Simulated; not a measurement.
# KRh3: a trial structure relaxed

Aim: relax KRh3 from this start, BiF3 (D0_3) type (Fm-3m, No. 225), and see where it ends.

Computed with an electronic-structure code (DFT PBE, scalar-relativistic, plane waves, PAW, unless a step's input says otherwise).

### 1 The system as given

The structure is cubic, space group Fm-3m (No. 225). The conventional cell has a = 7.003 Å, b = 7.003 Å, c = 7.003 Å, α = 90.00°, β = 90.00°, γ = 90.00°. K (site symmetry m-3m) has 8 Rh at 3.03 Å as nearest neighbours. Rh (site symmetry m-3m) has 8 Rh at 3.03 Å as nearest neighbours. Rh (site symmetry -43m) is surrounded by 4 K at 3.03 Å and 4 Rh at 3.03 Å.

Structure file:

```cif
data_structure
_symmetry_space_group_name_H-M 'Fm-3m'
_symmetry_Int_Tables_number 225
_cell_length_a 7.0026
_cell_length_b 7.0026
_cell_length_c 7.0026
_cell_angle_alpha 90.000
_cell_angle_beta 90.000
_cell_angle_gamma 90.000
_cell_volume 343.38
loop_
_atom_site_label
_atom_site_type_symbol
_atom_site_symmetry_multiplicity
_atom_site_Wyckoff_symbol
_atom_site_fract_x
_atom_site_fract_y
_atom_site_fract_z
_atom_site_occupancy
K1 K 4 a 0.00000 0.00000 0.00000 1
Rh1 Rh 4 b 0.50000 0.00000 0.00000 1
Rh2 Rh 8 c 0.25000 0.75000 0.75000 1
```

This is candidate A: BiF3 (D0_3) type (Fm-3m, No. 225).

### 2 A first look at the start (candidate A)

input.yaml reads:

```yaml
crystal:
  lattice:
    - [0.0, 3.5012791731, 3.5012791731]
    - [3.5012791731, 0.0, 3.5012791731]
    - [3.5012791731, 3.5012791731, 0.0]
  atoms:
    - { symbol: K, position: [0.0, 0.0, 0.0] }
    - { symbol: Rh, position: [0.5, 0.5, 0.5] }
    - { symbol: Rh, position: [0.25, 0.25, 0.25] }
    - { symbol: Rh, position: [0.75, 0.75, 0.75] }
basis:
  ecutwfc: 420
kpoints:
  mp_grid: { grid: [4, 4, 4] }
hamiltonian:
  xc: pbe
scf:
  occupations: { method: gaussian, width: 0.1 }
  lower_state_search: "off"
output:
  forces: true
  stress: true
  eigenvalues: true
```

Run with:

```
$ dft run input.yaml --threads 1 --pin off --max-ram 2560MiB --backend cpu --events-out ev --progress --plain --runs-dir out
```

The log of the run, cut to the lines that bear on the results:

```text
Warning: RAYON_NUM_THREADS=1 ignored (pool sized by the plan → 1); use --threads N
[...]
Pseudopotentials: kind: paw
Pseudopotential: K, paw, valence charge 9, recommended cutoff 420 eV (normal), K.paw
Pseudopotential: Rh, paw, valence charge 17, recommended cutoff 420 eV (normal), Rh.paw
Functional definition: PBE
[...]
Crystal: 4 atoms, lattice volume = 85.844 Å³
Basis set: ecut = 420 eV, 1687 PW (Γ), exchange–correlation on 72×72×72 points (8 copies of the dense FFT grid, shifted against one another)
Bands: 36, of which v1, the nominal top of the filled ones, is band 30 counted from 1 (29 counted from 0)
Symmetry: 48 space group operations
Space group: Fm-3m (ITA 225), of the structure as read, at distance tolerance 4.4e-5 Å
[...]
SCF converged after 7 iterations
Free energy (F): -20741.487418 eV
[...]
E sigma→0 (E₀):  -20741.450356 eV
Entropy (-TS):   -0.074125 eV (-18.531 meV/atom)
Fermi energy:    11.238360 eV
[...]
--- Forces (eV/Å), atoms counted from 1 ---
  atom   1  K     -0.00000000     0.00000000    -0.00000000
  atom   2  Rh     0.00000000    -0.00000000     0.00000000
  atom   3  Rh     0.00000000     0.00000000    -0.00000000
  atom   4  Rh     0.00000000     0.00000000     0.00000000
[...]
--- Stress (GPa, compression-positive) ---
      -13.374897      -0.000000      -0.000000
       -0.000000     -13.374897       0.000000
        0.000000       0.000000     -13.374897
  P = ⅓ Tr σ = -13.3749 GPa (-133.749 kbar)
--- Band table (eV; the first three rows and the last of 8) ---
[...]
```

It took 1.5 s on 1 thread of Intel Xeon Platinum 8488C (Sapphire Rapids), shared host; peak memory 0.36 GiB.

Read-out: pressure -13.4 GPa, largest force 0.00 eV/Å, gap on this mesh none (metal). With stress or forces this large, a rough relaxation on a coarse mesh goes ahead of the careful one.

### 3 Rough relaxation on the coarse mesh (candidate A)

Changes to input.yaml since step 2:

```diff
@@ -23 +23,6 @@
   eigenvalues: true
+relax:
+  adjacent_minimum: "off"
+  f_tol: 0.04
+  max_steps: 70
+  cell: { stress_tol: 0.4 }
```

Run with:

```
$ dft run input.yaml --threads 1 --pin off --max-ram 2560MiB --backend cpu --events-out ev --progress --plain --runs-dir out
```

The log of the run:

```text
Warning: RAYON_NUM_THREADS=1 ignored (pool sized by the plan → 1); use --threads N
Engine: dft, x86_64-unknown-linux-gnu
Pseudopotentials: kind: paw
Pseudopotential: K, paw, valence charge 9, recommended cutoff 420 eV (normal), K.paw
Pseudopotential: Rh, paw, valence charge 17, recommended cutoff 420 eV (normal), Rh.paw
Functional definition: PBE
  parameter kappa = 0.804
  parameter beta = 0.06672455060314922
  exchange = pbe_x(kappa = kappa, mu = beta*pi^2/3)
  correlation = pbe_c(beta = beta)
Crystal: 4 atoms, lattice volume = 85.844 Å³
Basis set: ecut = 420 eV, 1687 PW (Γ), exchange–correlation on 72×72×72 points (8 copies of the dense FFT grid, shifted against one another)
Bands: 36, of which v1, the nominal top of the filled ones, is band 30 counted from 1 (29 counted from 0)
Symmetry: 48 space group operations
Space group: Fm-3m (ITA 225), of the structure as read, at distance tolerance 4.4e-5 Å
k-points: 8 of 64
Non-local potential: K, projectors of the file, l = 0: 3, l = 1: 2, l = 2: 2
Non-local potential: Rh, projectors of the file, l = 0: 3, l = 1: 2, l = 2: 2, l = 3: 1
PAW form: soft (Blöchl's): semilocal exchange-correlation on the pseudo side does not see the compensation charge
PAW one-centre angular grid: K, 110 points (default); XC on 64 Gauss nodes
PAW one-centre angular grid: Rh, 590 points (default); XC on 64 Gauss nodes
Initial density: superposition of atomic densities (neutral atoms: chi_scale 0, normalization atom), corrected by the library's trained network
Initial wavefunctions: pseudopotential atomic-orbital guess
Functional: x = pbe(κ = 0.804, μ = 0.2195149727645171), c = pbe(β = 0.06672455060314922)
SCF iter   1: F=—  HF=-20741.486108 eV  |F-HF|=—  |Δ(HF+E_count)|=         —  Δρ=3.99e-3  dr2=5.85e-3  ethr=1.77e-3  ⟨swp⟩=5.2  Hψ=970  notcnv=0
preconditioner: auto → Kerker (q_TF=auto, 2.570 Å⁻¹)  [metal: Δε(μ)=0.015 eV  Ē_g=5.756 eV  σ=0.100 eV  W_gap=0.09  n_scr=26 (ndim 8)  ℏωp=23.4 eV  f_vac=0.000  D(μ)=14.75/eV (n_scr^D=258)]
SCF iter   2: F=—  HF=-20741.487898 eV  |F-HF|=—  |Δ(HF+E_count)|=   1.79e-3  Δρ=2.15e-3  dr2=2.21e-3  ethr=9.74e-6  ⟨swp⟩=2.1  Hψ=474  notcnv=0
SCF iter   3: F=—  HF=-20741.487517 eV  |F-HF|=—  |Δ(HF+E_count)|=   3.81e-4  Δρ=4.68e-4  dr2=3.62e-4  ethr=3.68e-6  ⟨swp⟩=2.8  Hψ=445  notcnv=0
SCF iter   4: F=—  HF=-20741.487459 eV  |F-HF|=—  |Δ(HF+E_count)|=   5.82e-5  Δρ=2.25e-4  dr2=1.01e-4  ethr=6.03e-7  ⟨swp⟩=1.4  Hψ=296  notcnv=0
SCF iter   5: F=—  HF=-20741.487423 eV  |F-HF|=—  |Δ(HF+E_count)|=   3.59e-5  Δρ=8.50e-5  dr2=5.11e-6  ethr=1.68e-7  ⟨swp⟩=2.0  Hψ=403  notcnv=0
SCF iter   6: F=—  HF=-20741.487418 eV  |F-HF|=—  |Δ(HF+E_count)|=   4.54e-6  Δρ=2.23e-5  dr2=3.84e-7  ethr=8.51e-9  ⟨swp⟩=2.4  Hψ=466  notcnv=0
SCF iter   7: F=-20741.487418 eV  HF=-20741.487418 eV  |F-HF|=9.50e-9  |Δ(HF+E_count)|=   3.85e-8  Δρ=5.14e-6  dr2=1.75e-8  ethr=1.67e-10  ⟨swp⟩=5.4  Hψ=1032  notcnv=0
SCF 1 converged in 7 iterations: F = -20741.487418 eV  dr2 = 1.75e-8
relax step   1: F+E_penalty+E_count = -20741.48741823 eV  Δ(F+E_penalty+E_count) = +0.000e0 eV  max|allowed force component| = 1.966e-17 eV/Å  Δτ_max = 0.0000 Å  P = -13.375 GPa  Ω = 85.844 Å³  (7 SCF iters, dr2 threshold 1.00e-7 eV, accepted)
Crystal: 4 atoms, lattice volume = 73.781 Å³
Basis set: ecut = 420 eV, 1459 PW (Γ), exchange–correlation on 72×72×72 points (8 copies of the dense FFT grid, shifted against one another)
Initial density: handed on by an earlier stage of this run
Initial wavefunctions: those handed on with the density
iter 1 solved again at ethr=7.88e-4 eV; its pass at ethr=3.10e-3 eV (dr2=4.73e-1 eV) is discarded
SCF iter   1: F=—  HF=-20742.370412 eV  |F-HF|=—  |Δ(HF+E_count)|=         —  Δρ=2.07e-2  dr2=4.74e-1  ethr=7.88e-4  ⟨swp⟩=1.0  Hψ=1281  notcnv=0
preconditioner: auto → Kerker (q_TF=auto, 2.636 Å⁻¹)  [metal: Δε(μ)=0.033 eV  Ē_g=6.347 eV  σ=0.100 eV  W_gap=0.18  n_scr=14 (ndim 8)  ℏωp=25.2 eV  f_vac=0.000  D(μ)=11.64/eV (n_scr^D=180)]
SCF iter   2: F=—  HF=-20742.316039 eV  |F-HF|=—  |Δ(HF+E_count)|=   5.44e-2  Δρ=9.61e-3  dr2=1.12e-1  ethr=7.88e-4  ⟨swp⟩=2.0  Hψ=315  notcnv=0
SCF iter   3: F=—  HF=-20742.302705 eV  |F-HF|=—  |Δ(HF+E_count)|=   1.33e-2  Δρ=1.87e-3  dr2=2.49e-3  ethr=1.86e-4  ⟨swp⟩=2.0  Hψ=346  notcnv=0
SCF iter   4: F=—  HF=-20742.302586 eV  |F-HF|=—  |Δ(HF+E_count)|=   1.19e-4  Δρ=4.81e-4  dr2=3.23e-4  ethr=4.15e-6  ⟨swp⟩=2.4  Hψ=480  notcnv=0
SCF iter   5: F=—  HF=-20742.302540 eV  |F-HF|=—  |Δ(HF+E_count)|=   4.63e-5  Δρ=1.62e-4  dr2=2.63e-5  ethr=5.38e-7  ⟨swp⟩=2.0  Hψ=381  notcnv=0
SCF iter   6: F=—  HF=-20742.302534 eV  |F-HF|=—  |Δ(HF+E_count)|=   5.49e-6  Δρ=3.77e-5  dr2=1.10e-6  ethr=4.38e-8  ⟨swp⟩=2.5  Hψ=468  notcnv=0
SCF iter   7: F=-20742.302535 eV  HF=-20742.302535 eV  |F-HF|=7.74e-9  |Δ(HF+E_count)|=   4.53e-8  Δρ=5.56e-6  dr2=1.34e-8  ethr=6.67e-10  ⟨swp⟩=5.4  Hψ=1114  notcnv=0
SCF 2 converged in 7 iterations: F = -20742.302535 eV  dr2 = 1.34e-8
relax step   2: F+E_penalty+E_count = -20742.30253453 eV  Δ(F+E_penalty+E_count) = -8.151e-1 eV  max|allowed force component| = 1.133e-16 eV/Å  Δτ_max = 0.0000 Å  P = -6.872 GPa  Ω = 73.781 Å³  energy of the carried Pulay correction = +3.147e-3 eV  (7 SCF iters, dr2 threshold 4.00e-7 eV, accepted)
Crystal: 4 atoms, lattice volume = 64.283 Å³
Basis set: ecut = 420 eV, 1243 PW (Γ), exchange–correlation on 72×72×72 points (8 copies of the dense FFT grid, shifted against one another)
iter 1 solved again at ethr=3.80e-4 eV; its pass at ethr=3.10e-3 eV (dr2=2.28e-1 eV) is discarded
SCF iter   1: F=—  HF=-20742.389798 eV  |F-HF|=—  |Δ(HF+E_count)|=         —  Δρ=1.62e-2  dr2=2.31e-1  ethr=3.80e-4  ⟨swp⟩=1.0  Hψ=1278  notcnv=0
preconditioner: auto → Kerker (q_TF=auto, 2.697 Å⁻¹)  [metal: Δε(μ)=0.027 eV  Ē_g=6.941 eV  σ=0.100 eV  W_gap=0.15  n_scr=14 (ndim 8)  ℏωp=27.0 eV  f_vac=0.000  D(μ)=9.98/eV (n_scr^D=168)]
SCF iter   2: F=—  HF=-20742.361765 eV  |F-HF|=—  |Δ(HF+E_count)|=   2.80e-2  Δρ=7.65e-3  dr2=5.34e-2  ethr=3.80e-4  ⟨swp⟩=1.5  Hψ=298  notcnv=0
SCF iter   3: F=—  HF=-20742.355067 eV  |F-HF|=—  |Δ(HF+E_count)|=   6.70e-3  Δρ=1.50e-3  dr2=1.09e-3  ethr=8.90e-5  ⟨swp⟩=2.0  Hψ=357  notcnv=0
SCF iter   4: F=—  HF=-20742.355055 eV  |F-HF|=—  |Δ(HF+E_count)|=   1.22e-5  Δρ=3.09e-4  dr2=9.69e-5  ethr=1.81e-6  ⟨swp⟩=2.2  Hψ=484  notcnv=0
SCF iter   5: F=—  HF=-20742.355048 eV  |F-HF|=—  |Δ(HF+E_count)|=   7.35e-6  Δρ=8.89e-5  dr2=6.57e-6  ethr=1.61e-7  ⟨swp⟩=2.0  Hψ=394  notcnv=0
SCF iter   6: F=-20742.355046 eV  HF=-20742.355046 eV  |F-HF|=5.24e-8  |Δ(HF+E_count)|=   1.50e-6  Δρ=2.19e-5  dr2=2.96e-7  ethr=6.67e-10  ⟨swp⟩=3.9  Hψ=1298  notcnv=0
SCF 3 converged in 6 iterations: F = -20742.355046 eV  dr2 = 2.96e-7
relax step   3: F+E_penalty+E_count = -20742.35504631 eV  Δ(F+E_penalty+E_count) = -5.251e-2 eV  max|allowed force component| = 1.850e-16 eV/Å  Δτ_max = 0.0000 Å  P = +7.196 GPa  Ω = 64.283 Å³  energy of the carried Pulay correction = +5.983e-3 eV  (6 SCF iters, dr2 threshold 4.00e-7 eV, accepted)
Crystal: 4 atoms, lattice volume = 68.279 Å³
Basis set: ecut = 420 eV, 1363 PW (Γ), exchange–correlation on 72×72×72 points (8 copies of the dense FFT grid, shifted against one another)
iter 1 solved again at ethr=7.91e-5 eV; its pass at ethr=3.10e-3 eV (dr2=4.75e-2 eV) is discarded
SCF iter   1: F=—  HF=-20742.442144 eV  |F-HF|=—  |Δ(HF+E_count)|=         —  Δρ=7.11e-3  dr2=4.85e-2  ethr=7.91e-5  ⟨swp⟩=1.0  Hψ=1251  notcnv=0
preconditioner: auto → Kerker (q_TF=auto, 2.670 Å⁻¹)  [metal: Δε(μ)=0.024 eV  Ē_g=6.647 eV  σ=0.100 eV  W_gap=0.13  n_scr=14 (ndim 8)  ℏωp=26.2 eV  f_vac=0.000  D(μ)=11.25/eV (n_scr^D=168)]
SCF iter   2: F=—  HF=-20742.436661 eV  |F-HF|=—  |Δ(HF+E_count)|=   5.48e-3  Δρ=3.34e-3  dr2=1.11e-2  ethr=7.91e-5  ⟨swp⟩=1.0  Hψ=288  notcnv=0
SCF iter   3: F=—  HF=-20742.435387 eV  |F-HF|=—  |Δ(HF+E_count)|=   1.27e-3  Δρ=6.67e-4  dr2=2.42e-4  ethr=1.85e-5  ⟨swp⟩=2.0  Hψ=353  notcnv=0
SCF iter   4: F=—  HF=-20742.435389 eV  |F-HF|=—  |Δ(HF+E_count)|=   2.45e-6  Δρ=1.25e-4  dr2=1.70e-5  ethr=4.03e-7  ⟨swp⟩=2.5  Hψ=448  notcnv=0
SCF iter   5: F=—  HF=-20742.435388 eV  |F-HF|=—  |Δ(HF+E_count)|=   1.54e-6  Δρ=3.55e-5  dr2=1.30e-6  ethr=2.84e-8  ⟨swp⟩=2.0  Hψ=386  notcnv=0
SCF iter   6: F=-20742.435387 eV  HF=-20742.435388 eV  |F-HF|=4.24e-8  |Δ(HF+E_count)|=   2.58e-7  Δρ=1.28e-5  dr2=1.13e-7  ethr=6.67e-10  ⟨swp⟩=4.9  Hψ=1078  notcnv=0
SCF 4 converged in 6 iterations: F = -20742.435387 eV  dr2 = 1.13e-7
relax step   4: F+E_penalty+E_count = -20742.43538746 eV  Δ(F+E_penalty+E_count) = -8.034e-2 eV  max|allowed force component| = 1.573e-16 eV/Å  Δτ_max = 0.0000 Å  P = -0.212 GPa  Ω = 68.279 Å³  energy of the carried Pulay correction = +4.748e-3 eV  (6 SCF iters, dr2 threshold 4.00e-7 eV, accepted)
Basis set: ecut = 420 eV, 1363 PW (Γ), exchange–correlation on 64×64×64 points (8 copies of the dense FFT grid, shifted against one another)
Initial wavefunctions: pseudopotential atomic-orbital guess (no wavefunctions were taken with the density)
iter 1 solved again at ethr=1.34e-7 eV; its pass at ethr=3.10e-3 eV (dr2=8.06e-5 eV) is discarded
SCF iter   1: F=—  HF=-20742.430118 eV  |F-HF|=—  |Δ(HF+E_count)|=         —  Δρ=5.34e-4  dr2=2.92e-5  ethr=1.34e-7  ⟨swp⟩=3.0  Hψ=1695  notcnv=0
preconditioner: auto → Kerker (q_TF=auto, 2.670 Å⁻¹)  [metal: Δε(μ)=0.024 eV  Ē_g=6.646 eV  σ=0.100 eV  W_gap=0.13  n_scr=14 (ndim 8)  ℏωp=26.2 eV  f_vac=0.000  D(μ)=11.09/eV (n_scr^D=168)]
SCF iter   2: F=—  HF=-20742.430138 eV  |F-HF|=—  |Δ(HF+E_count)|=   1.96e-5  Δρ=2.71e-4  dr2=6.75e-6  ethr=4.86e-8  ⟨swp⟩=2.0  Hψ=534  notcnv=0
SCF iter   3: F=—  HF=-20742.430155 eV  |F-HF|=—  |Δ(HF+E_count)|=   1.69e-5  Δρ=2.80e-5  dr2=1.12e-7  ethr=1.12e-8  ⟨swp⟩=2.0  Hψ=518  notcnv=0
SCF iter   4: F=—  HF=-20742.430145 eV  |F-HF|=—  |Δ(HF+E_count)|=   9.35e-6  Δρ=1.98e-6  dr2=1.41e-9  ethr=1.86e-10  ⟨swp⟩=2.0  Hψ=402  notcnv=0
iter 5 did not close the SCF: its close was put off for the readings that it lacked (scf_convergence_deferred on its scf_iter line)
SCF iter   5: F=-20742.430145 eV  HF=-20742.430145 eV  |F-HF|=1.46e-11  |Δ(HF+E_count)|=   1.48e-9  Δρ=3.90e-7  dr2=7.92e-11  ethr=2.35e-12  ⟨swp⟩=2.0  Hψ=487  notcnv=0
SCF iter   6: F=-20742.430145 eV  HF=-20742.430145 eV  |F-HF|=3.64e-12  |Δ(HF+E_count)|=  2.55e-11  Δρ=1.11e-7  dr2=6.05e-12  ethr=1.00e-12  ⟨swp⟩=2.0  Hψ=706  notcnv=0
SCF 5 converged in 6 iterations: F = -20742.430145 eV  dr2 = 6.05e-12
relax step   5: F+E_penalty+E_count = -20742.43014525 eV  Δ(F+E_penalty+E_count) = +5.242e-3 eV  max|allowed force component| = 1.318e-16 eV/Å  Δτ_max = 0.0000 Å  P = -0.221 GPa  Ω = 68.279 Å³  stress off target by 2.21e-1 GPa  SCF on the basis re-selected at this cell (its energy is not comparable with the rows above)  (6 SCF iters)
basis re-selected at this cell: Δ(F+E_penalty+E_count) = +5.242e-3 eV, ΔP = -0.009 GPa vs the last step (what re-selecting the basis moved, of the pressure what is left beyond the Pulay correction that the steps carried, after the strain that the cell walked since its last selection, with what the two solves' SCF thresholds leave and, on support functions, any second-order correction that the steps lacked; it is no measure of the basis error at this ecutwfc). The dense FFT grid was sized anew with the basis: this SCF ran on 32×32×32 points, the steps before it on 36×36×36, so part of this shift can come from that change (see relax.cell in the input reference). This SCF's stress stands 2.21e-1 GPa from its target on what of the cell is left free (relax.cell.stress_tol is 4.00e-1 GPa) and its largest allowed force component is 1.32e-16 eV/Å (relax.f_tol is 4.00e-2 eV/Å): within both
SCF converged after 6 iterations
Free energy (F): -20742.430145 eV
Harris-Foulkes:  -20742.430145 eV  (|F-HF|=3.64e-12)
Internal energy: -20742.374665 eV  (E = F + TS)
E sigma→0 (E₀):  -20742.402405 eV
Entropy (-TS):   -0.055481 eV (-13.870 meV/atom)
Fermi energy:    15.467475 eV
--- Per-component energies (eV) ---
  E_band       = -553.423374
  E_kinetic    = 1977.142602
  E_local      = -6221.348790  (includes V_loc(G=0)·N_el)
  E_nonlocal   = 1088.493623
  E_hartree    = 2224.328401
  E_xc         = -797.644832
  E_vxc        = -996.118941  (∫ρ·V_xc dr)
  E_paw        = -11547.713952  (= ΣΔE_a)
  E_vpaw       = -850.251567  (= ΣTr[D̂ρ^β])
  E_aug_tail   = 0.002705  (compensation charges beyond the density's cutoff)
  E_ewald      = -7465.634421
  E_smearing   = -0.055481  (= −TS)
  E_closure    = 0.000000  (closes the sum)
  Σ components = -20742.430145   (vs F -20742.430145, Δ=0.00e0)
--- Forces (eV/Å), atoms counted from 1 ---
  atom   1  K     -0.00000000    -0.00000000    -0.00000000
  atom   2  Rh     0.00000000    -0.00000000     0.00000000
  atom   3  Rh    -0.00000000    -0.00000000    -0.00000000
  atom   4  Rh     0.00000000     0.00000000     0.00000000
  max |Σ_I F_I| component: 3.70e-17 eV/Å
--- Stress (GPa, compression-positive) ---
       -0.221082       0.000000       0.000000
        0.000000      -0.221082       0.000000
        0.000000       0.000000      -0.221082
  P = ⅓ Tr σ = -0.2211 GPa (-2.211 kbar)
--- Band table (eV; the first three rows and the last of 8) ---
  k-point 0: bands = ["-62.6090", "-62.2379", "-62.2318", "-30.5093", "-30.5093", "-30.5093", "-30.1829", "-30.1829", "-30.1829", "-30.1165", "-30.1165", "-30.1165", "-13.7875", "2.4208", "2.4208", "2.4208", "10.3066", "11.6861", "11.6861", "12.9336", "12.9336", "12.9336", "13.4384", "13.4384", "13.4384", "14.9849", "14.9849", "14.9849", "15.1773", "15.1773", "15.4958", "15.4958", "20.8059", "20.8059", "20.8059", "23.3629"]
  k-point 1: bands = ["-62.6081", "-62.2375", "-62.2331", "-30.5145", "-30.5145", "-30.5085", "-30.1733", "-30.1733", "-30.1627", "-30.1387", "-30.1209", "-30.1209", "-13.7798", "2.3470", "2.4170", "2.4170", "11.1935", "12.1367", "12.1367", "12.4970", "12.7413", "12.7413", "13.5256", "13.5256", "13.7269", "14.5347", "14.5347", "14.7891", "15.1434", "15.1434", "15.6185", "15.6185", "18.0952", "20.4943", "20.4943", "23.1480"]
  k-point 2: bands = ["-62.6072", "-62.2361", "-62.2355", "-30.5195", "-30.5195", "-30.5055", "-30.1621", "-30.1620", "-30.1620", "-30.1437", "-30.1272", "-30.1272", "-13.7721", "2.2834", "2.4136", "2.4136", "12.3805", "12.5221", "12.5221", "12.6734", "13.1348", "13.1348", "13.3707", "13.3707", "13.5506", "13.8430", "13.8430", "14.0654", "15.0993", "15.0993", "15.7001", "15.7001", "16.7570", "20.0690", "20.0690", "23.0425"]
  k-point 7: bands = ["-62.6066", "-62.2361", "-62.2361", "-30.5328", "-30.5094", "-30.5094", "-30.1901", "-30.1434", "-30.1383", "-30.1383", "-30.1339", "-30.1338", "-13.7684", "2.3542", "2.3542", "2.4167", "12.0849", "12.0849", "12.0894", "12.6252", "12.7086", "13.3975", "13.3975", "13.9159", "14.0040", "14.0040", "14.2386", "14.6286", "15.3323", "15.3323", "15.9564", "16.8949", "17.3140", "17.6320", "17.6320", "22.5245"]
--- Relaxed structure (4 steps of the walk, 4 accepted, 1 SCFs on fresh bases) ---
  F+E_penalty+E_count = -20742.43014525 eV   max|allowed force component| = 1.318e-16 eV/Å   (the final SCF, on the basis selected at the relaxed cell)
  cell:  # Å, volume = 68.2787 Å³
    - [1.4267040794585704e-33, 3.244030934913157, 3.244030934913157]
    - [3.244030934913157, 1.8088571614301294e-33, 3.244030934913157]
    - [3.244030934913157, 3.244030934913157, 1.910764512335846e-33]
  atoms:
    - { symbol: K, position: [4.778686749805838e-34, -5.821517671226297e-34, -3.2545492492682443e-34] }
    - { symbol: Rh, position: [0.5, 0.5, 0.5] }
    - { symbol: Rh, position: [0.25, 0.25, 0.25] }
    - { symbol: Rh, position: [0.75, 0.75, 0.75] }
```

Run time: 8.5 s. Hardware: 1 thread of Intel Xeon Platinum 8488C (Sapphire Rapids), shared host; peak memory 0.38 GiB.

Step by step:

| step | energy from step 1 (eV/cell) | largest force component (eV/Å) | pressure (GPa) | volume (Å³) |
| --- | --- | --- | --- | --- |
| 1 | 0.0000 | 0.0000 | -13.37 | 85.84 |
| 2 | -0.8151 | 0.0000 | -6.87 | 73.78 |
| 3 | -0.8676 | 0.0000 | 7.20 | 64.28 |
| 4 | -0.9480 | 0.0000 | -0.21 | 68.28 |
| 5 | -0.9427 | 0.0000 | -0.22 | 68.28 |

Step 1 is the start. Step 5 repeats the geometry before it on a plane-wave basis chosen anew for that cell, so its energy need not be comparable with the rows above.

Lengths and angles in the start's conventional setting:

|  | before | after | change |
| --- | --- | --- | --- |
| a (Å) | 7.003 | 6.488 | -7.3 % |
| b (Å) | 7.003 | 6.488 | -7.3 % |
| c (Å) | 7.003 | 6.488 | -7.3 % |
| volume (Å³/atom) | 21.46 | 17.07 | -20.5 % |
| shortest distance (Å) | 3.032 | 2.809 | -7.3 % |
| space group (0.01 Å) | Fm-3m | Fm-3m | same |

The run keeps the 48 symmetry operations of the start, so it could not have lowered the symmetry.

(Part 1 of 3 ends here.)
